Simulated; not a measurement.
# Exchange and kinetic functionals tested on atomic densities: Sb³⁺, Si⁴⁺, Rh⁴⁺, Ne³⁺, Np⁹¹⁺, Rg

The task here is to estimate one member of a computed series from the others.

Program: a radial shooting solver on a logarithmic mesh, Libxc functionals. Level of theory: non-relativistic Kohn-Sham, exchange-only B88, spin-polarised, spherical densities, point nucleus; open shells are filled with parallel spins first. These are calculated values, not measurements, unless marked.

## The system

| Quantity | Value |
| --- | --- |
| species | Sb³⁺ ([Kr] 4d10 5s2), Si⁴⁺ ([Ne]), Rh⁴⁺ ([Kr] 4d5), Ne³⁺ ([He] 2s2 2p3), Np⁹¹⁺ ([He]), Rg ([Rn] 5f14 6d10 7s1) |

The first run:

The run's settings:

```text
Z 51
configuration [Kr] 4d10 5s2
relativity non-relativistic
functional b88,
spin polarised
nucleus point
```

Among the steps run: Sb³⁺, [Kr] 4d10 5s2.

One of the session's tables, all rows but one given; the rest of the session is left out.

Radial moments (bohr):

| level | <r> | outermost maximum (interpolated) | 90 % within | nodes |
| --- | --- | --- | --- | --- |
| 2p | 0.1097 | 0.0855 | 0.178 | 0 |
| 3s | 0.3440 | 0.313 | 0.505 | 2 |
| 3p | 0.3348 | 0.299 | 0.502 | 1 |
| 3d | ? | ? | ? | ? |
| 4s | 0.8206 | 0.749 | 1.19 | 3 |
| 4p | 0.8644 | 0.774 | 1.27 | 2 |
| 4d | 1.014 | 0.842 | 1.56 | 1 |
| 5s | 2.101 | 1.88 | 3.02 | 4 |

**Question.** Estimate the row for 3d.

The run gave: <r>: 0.3056; outermost maximum (interpolated): 0.245; 90 % within: 0.480; nodes: 0. In the column «<r>» it lies between 2p (0.1097) and 3p (0.3348).

Cost: 6 timed runs behind this took 0.09 to 0.45 s of wall time each (median 0.17 s), on one thread (processor not recorded).
